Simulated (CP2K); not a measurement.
# C2H7NSi (SMILES NC1C[SiH2]1): PBE/DZVP-MOLOPT-SR-GTH (core potential)

What is the vertical ionisation energy of C2H7NSi at PBE/DZVP-MOLOPT-SR-GTH (core potential)? 

The results are computed with CP2K 2026.2.

**1. The molecule**

The species is C2H7NSi (11 atoms), meant as a singlet with charge 0. SMILES: `NC1C[SiH2]1`. The shape is that of a PBE0-D4/def2-TZVP optimisation. This is one conformer, not always the lowest.

Bond lengths: N1–C2 1.437 Å, C2–C3 1.539 Å, C2–Si4 1.862 Å, C3–Si4 1.848 Å, N1–H5 1.011 Å, N1–H6 1.014 Å, C2–H7 1.094 Å, C3–H8 1.085 Å, C3–H9 1.086 Å, Si4–H10 1.479 Å, Si4–H11 1.476 Å. Some angles: N1–C2–C3 114.5°, N1–C2–Si4 118.4°, C3–C2–Si4 65.0°, C2–C3–Si4 65.9°, C2–Si4–C3 49.0°, N1–C2–H7 118.0°, C3–C2–H7 113.0°, Si4–C2–H7 116.4°, C2–N1–H5 111.6°, C2–N1–H6 111.3°.

**2. The energy at PBE/DZVP-MOLOPT-SR-GTH (core potential)**

Contents of molecule.inp:

```
&GLOBAL
  PROJECT molecule
  RUN_TYPE ENERGY
  PRINT_LEVEL MEDIUM
&END GLOBAL

&FORCE_EVAL
  METHOD Quickstep
  &DFT
    BASIS_SET_FILE_NAME BASIS_MOLOPT
    POTENTIAL_FILE_NAME GTH_POTENTIALS
    CHARGE 0
    MULTIPLICITY 1
    &QS
      METHOD GPW
      EPS_DEFAULT 1.0E-10
    &END QS
    ! plane-wave cutoff in Ry
    &MGRID
      CUTOFF 400
      REL_CUTOFF 50
      NGRIDS 4
    &END MGRID
    &POISSON
      PERIODIC NONE
      POISSON_SOLVER MULTIPOLE
    &END POISSON
    &SCF
      SCF_GUESS ATOMIC
      EPS_SCF 1.0E-06
      MAX_SCF 50
      &OT ON
        MINIMIZER DIIS
        PRECONDITIONER FULL_ALL
      &END OT
      &OUTER_SCF
        EPS_SCF 1.0E-06
        MAX_SCF 10
      &END OUTER_SCF
    &END SCF
    ! functional
    &XC
      &XC_FUNCTIONAL PBE
      &END XC_FUNCTIONAL
    &END XC
    &PRINT
      &MOMENTS
        PERIODIC F
        REFERENCE COM
        MAX_MOMENT 1
      &END MOMENTS
      &MO_CUBES
        NLUMO 3
        NHOMO -1
        WRITE_CUBE F
      &END MO_CUBES
      &HIRSHFELD OFF
      &END HIRSHFELD
    &END PRINT
  &END DFT
  &SUBSYS
    &CELL
      ABC [angstrom] 11.1 10.3 10.3
      PERIODIC NONE
    &END CELL
    &COORD
      SCALED T
      N    0.35634685   0.60136408   0.45422816
      C    0.48114865   0.57818932   0.48326699
      C    0.50349099   0.47070388   0.58426699
      Si   0.55294144   0.42835437   0.41821845
      H    0.34614865   0.64623786   0.36764563
      H    0.31699550   0.65722816   0.52332524
      H    0.54000450   0.66234466   0.49624757
      H    0.56916667   0.49089806   0.65961650
      H    0.42204955   0.42436408   0.61974272
      H    0.68300450   0.42990777   0.38711165
      H    0.47954505   0.33765534   0.34038350
    &END COORD
    &KIND N
      BASIS_SET DZVP-MOLOPT-SR-GTH-q5
      POTENTIAL GTH-PBE-q5
    &END KIND
    &KIND C
      BASIS_SET DZVP-MOLOPT-SR-GTH-q4
      POTENTIAL GTH-PBE-q4
    &END KIND
    &KIND Si
      BASIS_SET DZVP-MOLOPT-SR-GTH-q4
      POTENTIAL GTH-PBE-q4
    &END KIND
    &KIND H
      BASIS_SET DZVP-MOLOPT-SR-GTH-q1
      POTENTIAL GTH-PBE-q1
    &END KIND
  &END SUBSYS
&END FORCE_EVAL
```

Launch:

```console
$ OMP_NUM_THREADS=1 cp2k.psmp molecule.inp > molecule.out
```

What it wrote:

```text
CP2K| version string:                                       CP2K version 2026.2
[...]
 GLOBAL| Method name                                                        CP2K
[...]
 GLOBAL| Run type                                                         ENERGY
[...]
 DFT| Spin restricted Kohn-Sham (RKS) calculation                            RKS
 DFT| Multiplicity                                                             1
[...]
 DFT| Charge                                                                   0
[...]
 FUNCTIONAL| PBE:
 QS| Method:                                                                 GPW
[...]
 QS| Density cutoff [a.u.]:                                                200.0
[...]
 QS| Relative density cutoff [a.u.]:                                        25.0
[...]
                             - Atoms:                                         11
[...]
                             - Spherical basis functions:                     87
[...]
 Number of electrons:                                                         24
[...]
     1 OT DIIS     0.15E+00    1.2     0.19746044       -26.8715846337 -2.69E+01
[...]
    22 OT DIIS     0.15E+00    1.3     0.00000079       -29.3376407256 -6.94E-11
  *** SCF run converged in    22 steps ***
[...]
  Overlap energy of the core charge distribution:               0.00000121876117
  Self energy of the core charge distribution:                -71.65194483350258
  Core Hamiltonian energy:                                     21.48465792312442
  Hartree energy:                                              30.58725714153492
  Exchange-correlation energy:                                 -9.75761217552952
  Total energy:                                               -29.33764072561160
[...]
                     Mulliken Population Analysis
 #  Atom  Element  Kind  Atomic population                           Net charge
       1     N        1          5.184219                             -0.184219
       2     C        2          4.184903                             -0.184903
       3     C        2          4.266603                             -0.266603
       4     Si       3          3.899944                              0.100056
       5     H        4          0.893966                              0.106034
       6     H        4          0.894146                              0.105854
       7     H        4          0.921918                              0.078082
       8     H        4          0.926882                              0.073118
       9     H        4          0.921564                              0.078436
      10     H        4          0.953819                              0.046181
      11     H        4          0.952036                              0.047964
 # Total charge                             24.000000                  0.000000
[...]
  Dipole moment [Debye]
    X=  0.1594430E+00 Y=  0.1227095E+01 Z=  0.6899158E-01  Total=      1.2393319
[...]
 HOMO - LUMO gap [eV] :    4.845035
 ENERGY| Total FORCE_EVAL ( QS ) energy [hartree]            -29.337640725611596
[...]
```

Wall time 31 s (1 thread of Arm Neoverse V2, shared host); peak memory 0.86 GiB.

**3. The doublet cation at the same level**

Contents of molecule.xyz:

```xyz
11

N     -1.337200     0.826100    -0.314200
C      0.048100     0.587400    -0.015100
C      0.296100    -0.519700     1.025200
Si     0.845000    -0.955900    -0.685100
H     -1.450400     1.288300    -1.206000
H     -1.774000     1.401500     0.397500
H      0.701400     1.454200     0.118600
H      1.025100    -0.311700     1.801300
H     -0.607900    -0.997000     1.390600
H      2.288700    -0.939900    -1.005500
H      0.030300    -1.890100    -1.486800
```

Contents of qs.inp:

```
&GLOBAL
  PROJECT_NAME qs
  RUN_TYPE ENERGY
  PRINT_LEVEL MEDIUM
&END GLOBAL
&FORCE_EVAL
  METHOD Quickstep
  &DFT
    BASIS_SET_FILE_NAME BASIS_MOLOPT
    POTENTIAL_FILE_NAME GTH_POTENTIALS
    CHARGE 1
    MULTIPLICITY 2
    UKS T
    # Quickstep
    &QS
      METHOD GPW
      EPS_DEFAULT 1.0E-10
    &END QS
    &MGRID
      CUTOFF 400
      REL_CUTOFF 50
      NGRIDS 4
    &END MGRID
    # no periodic images
    &POISSON
      PERIODIC NONE
      POISSON_SOLVER MULTIPOLE
    &END POISSON
    # self-consistent field
    &SCF
      SCF_GUESS ATOMIC
      EPS_SCF 1.0E-06
      MAX_SCF 30
      &OT
        MINIMIZER DIIS
        PRECONDITIONER FULL_ALL
      &END OT
      &OUTER_SCF
        EPS_SCF 1.0E-06
        MAX_SCF 10
      &END OUTER_SCF
    &END SCF
    # functional
    &XC
      &XC_FUNCTIONAL PBE
      &END XC_FUNCTIONAL
    &END XC
    &PRINT
      &MOMENTS
        PERIODIC F
        REFERENCE COM
        MAX_MOMENT 1
      &END MOMENTS
      &MO_CUBES
        NLUMO 3
        NHOMO -1
        WRITE_CUBE F
      &END MO_CUBES
      &HIRSHFELD OFF
      &END HIRSHFELD
    &END PRINT
  &END DFT
  &SUBSYS
    # box in angstrom
    &CELL
      ABC 11.1 10.3 10.3
      PERIODIC NONE
    &END CELL
    &TOPOLOGY
      COORD_FILE_NAME molecule.xyz
      COORD_FILE_FORMAT XYZ
      &CENTER_COORDINATES
      &END CENTER_COORDINATES
    &END TOPOLOGY
    &KIND N
      BASIS_SET DZVP-MOLOPT-SR-GTH-q5
      POTENTIAL GTH-PBE-q5
    &END KIND
    &KIND C
      BASIS_SET DZVP-MOLOPT-SR-GTH-q4
      POTENTIAL GTH-PBE-q4
    &END KIND
    &KIND Si
      BASIS_SET DZVP-MOLOPT-SR-GTH-q4
      POTENTIAL GTH-PBE-q4
    &END KIND
    &KIND H
      BASIS_SET DZVP-MOLOPT-SR-GTH-q1
      POTENTIAL GTH-PBE-q1
    &END KIND
  &END SUBSYS
&END FORCE_EVAL
```

Launch:

```console
$ OMP_NUM_THREADS=1 cp2k.psmp -i qs.inp -o qs.out
```

What it wrote:

```text
CP2K| version string:                                       CP2K version 2026.2
[...]
 GLOBAL| Method name                                                        CP2K
[...]
 GLOBAL| Run type                                                         ENERGY
[...]
 DFT| Spin unrestricted (spin-polarized) Kohn-Sham calculation               UKS
 DFT| Multiplicity                                                             2
[...]
 DFT| Charge                                                                   1
[...]
 FUNCTIONAL| PBE:
 QS| Method:                                                                 GPW
[...]
 QS| Density cutoff [a.u.]:                                                200.0
[...]
 QS| Relative density cutoff [a.u.]:                                        25.0
[...]
                             - Atoms:                                         11
[...]
                             - Spherical basis functions:                     87
[...]
 Number of electrons:                                                         12
[...]
     1 OT DIIS     0.15E+00    2.1     0.11072926       -26.5200027189 -2.65E+01
[...]
     4 OT DIIS     0.15E+00    2.2     0.00000096       -29.0386725997 -3.22E-09
  *** SCF run converged in     4 steps ***
[...]
  Overlap energy of the core charge distribution:               0.00000121876055
  Self energy of the core charge distribution:                -71.65194483350258
  Core Hamiltonian energy:                                     21.16292692147248
  Hartree energy:                                              30.88915891649961
  Exchange-correlation energy:                                 -9.43881482295966
  Total energy:                                               -29.03867259972959
[...]
                     Mulliken Population Analysis
 #  Atom  Element  Kind  Atomic population (alpha,beta) Net charge  Spin moment
       1     N        1         2.638910     2.298845     0.062245     0.340065
       2     C        2         2.131075     1.992838    -0.123913     0.138236
       3     C        2         2.171656     1.985420    -0.157076     0.186237
       4     Si       3         1.918983     1.658595     0.422422     0.260388
       5     H        4         0.423118     0.427135     0.149747    -0.004017
       6     H        4         0.430870     0.412582     0.156548     0.018289
       7     H        4         0.472166     0.403213     0.124621     0.068953
       8     H        4         0.448824     0.443628     0.107548     0.005195
       9     H        4         0.446244     0.446403     0.107353    -0.000159
      10     H        4         0.458945     0.465324     0.075731    -0.006378
      11     H        4         0.459208     0.466017     0.074775    -0.006809
 # Total charge and spin       12.000000    11.000000     1.000000     1.000000
[...]
  Dipole moment [Debye]
    X= -0.4715756E+00 Y=  0.1783807E+01 Z=  0.8052950E-01  Total=      1.8468449
[...]
 HOMO - LUMO gap [eV] :    1.252686
 ENERGY| Total FORCE_EVAL ( QS ) energy [hartree]            -29.038672599729594
[...]
```

Run time: 79 s. Hardware: 1 thread of Arm Neoverse V2, shared host; peak memory 1.1 GiB.

**4. Results**

At PBE/DZVP-MOLOPT-SR-GTH (core potential):

```
                                          quantity         value
                     singlet C2H7NSi: total energy  -29.33764 Eh
                    singlet C2H7NSi: dipole moment        1.24 D
                      singlet C2H7NSi: HOMO energy      -5.04 eV
                      singlet C2H7NSi: LUMO energy      -0.20 eV
                    singlet C2H7NSi: HOMO–LUMO gap       4.85 eV
                      doublet cation: total energy  -29.03867 Eh
doublet cation: HOMO energy (highest over α and β)     -12.12 eV
 doublet cation: LUMO energy (lowest over α and β)     -11.22 eV
                              doublet cation: ⟨S²⟩         0.752
vertical ionisation energy (to the doublet cation)      8.135 eV
```

**Reading.** Removing an electron at fixed nuclei costs 8.14 eV (785 kJ/mol). −ε(HOMO) before ionisation, 5.04 eV, is 3.09 eV below this ionisation energy.
